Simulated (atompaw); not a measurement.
**Curium: generating and testing a PAW (atompaw) potential**

Do these settings give a usable potential? It is generated, then checked for scattering, ghosts and hardness.

Method: atompaw 4.2.0.5, PBE, scalar-relativistic.

## 1. Settings

Typed settings, in words:

| Item | Value |
| --- | --- |
| element | curium (Cm, Z = 96) |
| type | PAW |
| frozen core | [Xe] 4f14 5d10 |
| valence charge | 18 |
| reference configuration | 5f7 6s2 6p6 6d1.5 7s1.5 7p0 |
| partial waves | 6s (bound): rc 1.70 bohr; 7s (bound): rc 3.00 bohr; 6p (bound): rc 2.35 bohr; 7p (bound, empty): rc 3.00 bohr; 6d (bound): rc 3.00 bohr; 6d channel at 0.5 Ry: rc 3.00 bohr; 5f (bound): rc 1.00 bohr; 5f channel at 1.55 Ry: rc 1.00 bohr |
| local potential | troulliermartins scheme with l = 4 at 0 Ry, radius 2.50 bohr |
| core correction | smooth core density matched at 2.40 bohr |
| augmentation charge | sinc compensation charge, radius 2.55 bohr; PAW radius 3.00 bohr; waves and projectors: custom polynom vanderbiltortho |

The nodes and maxima of the atom's own shells, from an earlier all-electron run, set the scale for the radii.

All-electron outer shells of the reference configuration (PBE, scalar-relativistic, ld1.x):

| shell | level (eV) | outermost node (bohr) | outermost maximum (bohr) |
| --- | --- | --- | --- |
| 5p | -247.11 | 0.38 | 0.65 |
| 5d | -120.65 | 0.40 | 0.73 |
| 6s | -55.64 | 0.72 | 1.23 |
| 6p | -25.57 | 0.82 | 1.49 |
| 5f | -6.40 | 0.40 | 0.91 |
| 7s | -4.39 | 1.60 | 3.27 |
| 6d | -1.81 | 0.98 | 2.28 |
| 7p | -1.08 | 2.07 | 4.88 |

## 2. Generation

The input, Cm.input:

```
Cm 96
GGA-PBE scalarrelativistic loggrid 2001 logderivrange -6 5 276
7 7 6 5 0 0
7 0 1.5
7 1 0
6 2 1.5
5 3 7
0 0 0
c
c
c
c
c
v
v
c
c
c
c
v
v
c
c
c
v
c
v
3
3.00 2.55 2.50 2.40
n
n
y
0.5
n
y
1.55
n
custom polynom vanderbiltortho sinc
4 0 troulliermartins
1.70
3.00
2.35
3.00
3.00
3.00
1.00
1.00
PWSCFOUT
UPFDX 0.0125d0 UPFXMIN -7.d0 UPFZMESH 96.d0
END
```

Started as:

```sh
$ atompaw < Cm.input > Cm.log
```

Output in the file Cm (summary file):

```text
 Completed calculations for Cm (AE)

 Exchange-correlation type: GGA, Perdew-Burke-Ernzerhof

 Radial integration grid is logarithmic 
 r0 =   7.2470609E-05 h =   6.9571785E-03   n =      2001 rmax =   8.0000000E+01

 Scalar relativistic calculation

 AEatom converged in  37 iterations
   nz     =  96.00
   delta  =       6.285489012116E-15

 All Electron Orbital energies:         
  n  l      occupancy      energy
  1  0      2.0000000E+00 -9.4802639E+03
  2  0      2.0000000E+00 -1.8021644E+03
  3  0      2.0000000E+00 -4.6141078E+02
  4  0      2.0000000E+00 -1.2068267E+02
  5  0      2.0000000E+00 -2.7484448E+01
  6  0      2.0000000E+00 -4.0891000E+00
  7  0      1.5000000E+00 -3.2243081E-01
  2  1      6.0000000E+00 -1.4717451E+03
  3  1      6.0000000E+00 -3.7070727E+02
  4  1      6.0000000E+00 -9.1135995E+01
  5  1      6.0000000E+00 -1.8162255E+01
  6  1      6.0000000E+00 -1.8795882E+00
  7  1      0.0000000E+00 -7.9070959E-02
  3  2      1.0000000E+01 -2.9763763E+02
  4  2      1.0000000E+01 -6.3345228E+01
  5  2      1.0000000E+01 -8.8677299E+00
  6  2      1.5000000E+00 -1.3273103E-01
  4  3      1.4000000E+01 -3.4539774E+01
  5  3      7.0000000E+00 -4.7073342E-01

 Total energy
   Total                    :   -62451.23314715500601

 ---
 Completed calculations for Cm (SC)

 Exchange-correlation type: GGA, Perdew-Burke-Ernzerhof

 Radial integration grid is logarithmic 
 r0 =   7.2470609E-05 h =   6.9571785E-03   n =      2001 rmax =   8.0000000E+01

 Scalar relativistic calculation

 SCatom converged in   4 iterations
   nz     =  96.00
   delta  =       1.878062107929E-14

 Valence Electron Orbital energies:         
  n  l      occupancy      energy
   6  0      2.0000000E+00 -4.0891000E+00
   7  0      1.5000000E+00 -3.2243081E-01
   6  1      6.0000000E+00 -1.8795882E+00
   7  1      0.0000000E+00 -7.9070961E-02
   6  2      1.5000000E+00 -1.3273103E-01
   5  3      7.0000000E+00 -4.7073342E-01

 Total energy
   Total                    :   -62451.23314716322056
   Valence                  :    -1181.02739156377515

 PAW parameters: 
       lmax =            3
         rc =    3.0197452301138257     
        irc =         1530
   rc_shape =    2.5553669194343436     
    rc_vloc =    2.5025837247323568     
    rc_core =    2.4002655634521326     
   Vloc: Norm-conserving Troullier-Martins with l= 4;e=   0.0000E+00
   Projector type: polynomial pseudization + Vanderbilt ortho.
   Sinc^2 compensation charge shape zeroed at   2.5554E+00

 Number of basis functions     8
 No.   n  nodes  l      Energy         Cp coeff         Occ
  1    6    5    0   -0.4089100E+01  0.1875861E+00  0.2000000E+01
  2    7    6    0   -0.3224308E+00  0.5181370E+01  0.1500000E+01
  3    6    4    1   -0.1879588E+01  0.7775465E+00  0.6000000E+01
  4    7    5    1   -0.7907096E-01  0.5586381E+02  0.0000000E+00
  5    6    3    2   -0.1327310E+00  0.1291583E+03  0.1500000E+01
  6  999    4    2    0.5000000E+00  0.2331392E+01  0.0000000E+00
  7    5    1    3   -0.4707334E+00  0.1510961E+02  0.7000000E+01
  8  999    2    3    0.1550000E+01  0.4311085E+02  0.0000000E+00

 Eigenvalues of overlap operator (in the basis of projectors):
    1        9.71753052E-02
    2        3.43534182E-01
    3        6.66335144E-01
    4        2.33433776E+00
    5        5.02905355E+01
    6        2.58333552E+02
    7        6.54048070E+02
    8        1.07009525E+03

 Orbital leakage outside PAW augmentation regions
   orb  is_core?  %out_of_sphere
   1 0    T           0.00
   2 0    T           0.00
   3 0    T          -0.00
   4 0    T           0.00
   5 0    T           0.00
   6 0    F           0.20
   7 0    F          71.95
   2 1    T           0.00
   3 1    T           0.00
   4 1    T           0.00
   5 1    T           0.00
   6 1    F           2.56
   7 1    F          95.09
   3 2    T          -0.00
   4 2    T           0.00
   5 2    T           0.00
   6 2    F          47.85
   4 3    T           0.00
   5 3    F           1.55

 Summary of PAW energies
   Total valence energy     :  -1181.02738098653117
   Smooth energy            :     51.24094024405864
   One center               :  -1232.26832123058989
   Smooth kinetic           :    113.85928650034495
   Vloc energy              :    -46.38099974875301
   Smooth exch-corr         :    -21.86472842509907
   One-center xc            :   -998.15876048347491
```

It took 30 s on 1 thread of Intel Xeon Platinum 8259CL at 2.50GHz, shared host.

All-electron and pseudo partial waves u(r) = r·R(r), from the program's wave files:

| r (bohr) | 6d AE | 6d PS |
| --- | --- | --- |
| 0.115 | -0.0757 | 0.0003 |
| 0.231 | 0.1545 | 0.0024 |
| 0.346 | 0.0690 | 0.0080 |
| 0.462 | -0.1249 | 0.0185 |
| 0.577 | -0.2365 | 0.0349 |
| 0.692 | -0.2400 | 0.0579 |
| 0.808 | -0.1671 | 0.0880 |
| 0.923 | -0.0577 | 0.1244 |
| 1.038 | 0.0612 | 0.1666 |
| 1.154 | 0.1751 | 0.2136 |
| 1.269 | 0.2747 | 0.2634 |
| 1.385 | 0.3588 | 0.3147 |
| 1.500 | 0.4259 | 0.3649 |
| 1.615 | 0.4782 | 0.4125 |
| 1.731 | 0.5178 | 0.4561 |
| 1.846 | 0.5460 | 0.4936 |
| 1.962 | 0.5652 | 0.5245 |
| 2.077 | 0.5766 | 0.5477 |
| 2.192 | 0.5821 | 0.5634 |
| 2.308 | 0.5828 | 0.5720 |
| 2.423 | 0.5797 | 0.5743 |
| 2.538 | 0.5737 | 0.5715 |
| 2.654 | 0.5654 | 0.5647 |
| 2.769 | 0.5554 | 0.5553 |
| 2.885 | 0.5441 | 0.5441 |
| 3.000 | 0.5319 | 0.5319 |

## 3. Scattering by logarithmic derivatives

Taken from the files of the generation run. The phase is arctan(r·u′/u) with u = r·R, unwrapped, with energies in Ry. A pole is an energy at which the radial function vanishes at the test radius. The pseudo phase is shifted by a multiple of π to meet the all-electron one at the reference energy. Levels narrower than the energy grid can be missing from the poles. The last column is the largest difference on the grid between −1 and +1 Ry.

| channel | radius (bohr) | reference (Ry) | poles AE | poles PS | energies with phases within 0.05 rad (Ry) | largest difference near zero (rad) |
| --- | --- | --- | --- | --- | --- | --- |
| s | 3.02 | -0.32 | -4.05, 2.03 | -4.05, 1.58, 3.77 | below 1.5 | 0.024 |
| p | 3.02 | -0.08 | -1.72, 3.84 | -1.72, 2.71 | below 0.8 | 0.080 |
| d | 3.02 | -0.13 | 0.76 | 0.76 | below 3.0 | 0.000 |
| f | 3.02 | -0.47 | -0.41, 3.72 | -0.41, 3.73 | the whole range | 0.000 |

Phases (rad) along the scan:

```
E (Ry)    p AE    p PS    s AE    s PS
 -6.00   1.426   1.425   1.421   1.421
 -5.52   1.418   1.418   1.412   1.412
 -5.04   1.409   1.409   1.400   1.400
 -4.56   1.399   1.398   1.379   1.378
 -4.08   1.385   1.384  -1.480  -1.480
 -3.60   1.366   1.365  -1.748  -1.749
 -3.12   1.337   1.336  -1.776  -1.778
 -2.64   1.280   1.279  -1.805  -1.806
 -2.16   0.978   0.975  -1.843  -1.845
 -1.68  -1.600  -1.601  -1.900  -1.902
 -1.20  -1.752  -1.752  -2.002  -2.004
 -0.72  -1.830  -1.830  -2.236  -2.238
 -0.24  -1.924  -1.924  -3.005  -3.005
  0.24  -2.093  -2.094  -4.099  -4.111
  0.72  -2.540  -2.565  -4.458  -4.477
  1.20  -3.646  -3.763  -4.597  -4.628
  1.68  -4.275  -4.367  -4.673  -4.734
  2.16  -4.489  -4.576  -4.725  -4.908
  2.64  -4.590  -4.697  -4.768  -7.308
  3.12  -4.651  -4.820  -4.810  -7.754
  3.60  -4.694  -5.101  -4.858  -7.835
  4.08  -4.729  -6.917  -4.923  -7.882
  4.56  -4.761  -7.575  -5.034  -7.920
```

## 4. Plane-wave convergence, by spherical Bessel functions

A separate test, outside the generator: the pseudo-atom's Hamiltonian at the reference potential is diagonalised in spherical Bessel functions j_l(qr) that vanish at 20 bohr, with q² up to the cutoff.

All-electron valence levels (Ry): 6s -4.0891, 7s -0.3224, 6p -1.8796, 7p -0.0791, 6d -0.1327, 5f -0.4707. The lowest levels of each channel (Ry) by cutoff; the last column sums, over occupied levels, occupation times the distance from the level at 400 Ry. A positive value is a state of the box, at any cutoff.

```csv
cutoff (Ry),s #1,s #2,p #1,p #2,d #1,f #1,Σ f·Δε (mRy)
8,-4.0757,-0.3223,-1.8104,-0.0789,-0.1310,0.0924,4386.3
15,-4.0821,-0.3224,-1.8789,-0.0790,-0.1326,0.0923,3959.7
25,-4.0887,-0.3224,-1.8795,-0.0790,-0.1327,0.0923,3942.1
40,-4.0890,-0.3224,-1.8796,-0.0790,-0.1327,0.0921,3939.8
55,-4.0891,-0.3224,-1.8796,-0.0790,-0.1327,-0.0264,3110.5
80,-4.0891,-0.3224,-1.8796,-0.0790,-0.1327,-0.4159,384.0
110,-4.0891,-0.3224,-1.8796,-0.0790,-0.1327,-0.4674,23.0
160,-4.0891,-0.3224,-1.8796,-0.0790,-0.1327,-0.4695,8.7
230,-4.0891,-0.3224,-1.8796,-0.0790,-0.1327,-0.4706,1.1
260,-4.0891,-0.3224,-1.8796,-0.0790,-0.1327,-0.4706,0.6
350,-4.0891,-0.3224,-1.8796,-0.0790,-0.1327,-0.4707,0.1
400,-4.0891,-0.3224,-1.8796,-0.0790,-0.1327,-0.4707,0.0
```

The sum stays within 10 mRy from 160 Ry and within 1 mRy from 260 Ry. The sum leaves out empty levels, which can need more. Ghost test: no level below the all-electron spectrum of its channel (s, p, d, f tested).

## 5. Summary of results

```
                                                quantity                                              value
               cutoffs for 10 and 1 mRy, occupied levels                                  160 Ry and 260 Ry
                                            bound ghosts                                         none found
largest phase difference near zero energy, channels read                                          0.080 rad
         lowest eigenvalue of the overlap (Bessel basis)                                          0.461 (s)
        share of valence orbitals outside the PAW sphere  6s 0 %, 7s 72 %, 6p 3 %, 7p 95 %, 6d 48 %, 5f 2 %
                                                UPF file                                            written
```

What this shows: It counts as very hard, with 160 Ry needed at the looser tolerance. The slowest level is 5f: taken alone it needs 180 Ry to come within 1 mRy, against 25 Ry for 6s. No bound ghost shows. Near zero energy the largest phase difference is 0.08 rad, in the p channel.
